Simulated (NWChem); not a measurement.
```tsv
	SMILES	formula	geometry optimised at
A	[OH][Be][SH]	BeH2SO	PBE-D3(BJ)/def2-SVP
B	[OH][Al]([OH])[Br]	AlH2O2Br	B3LYP/6-31G* (spherical d)
C	OC1COC1	C3H6O2	PBE-D3(BJ)/def2-SVP
D	[OH][SbH][OH]	SbH3O2	PBE0/def2-SVP
```

Q: Rank by dipole moment, lowest first, as NWChem gives it at LC-wPBE (HJS exchange hole, range parameter 0.4 per bohr)/def2-SVP; def2 core potentials past Kr. Flexible species stand in one conformer each, which need not be the lowest.

A: B (0.90 D), D (1.18 D), A (2.29 D), C (2.73 D)
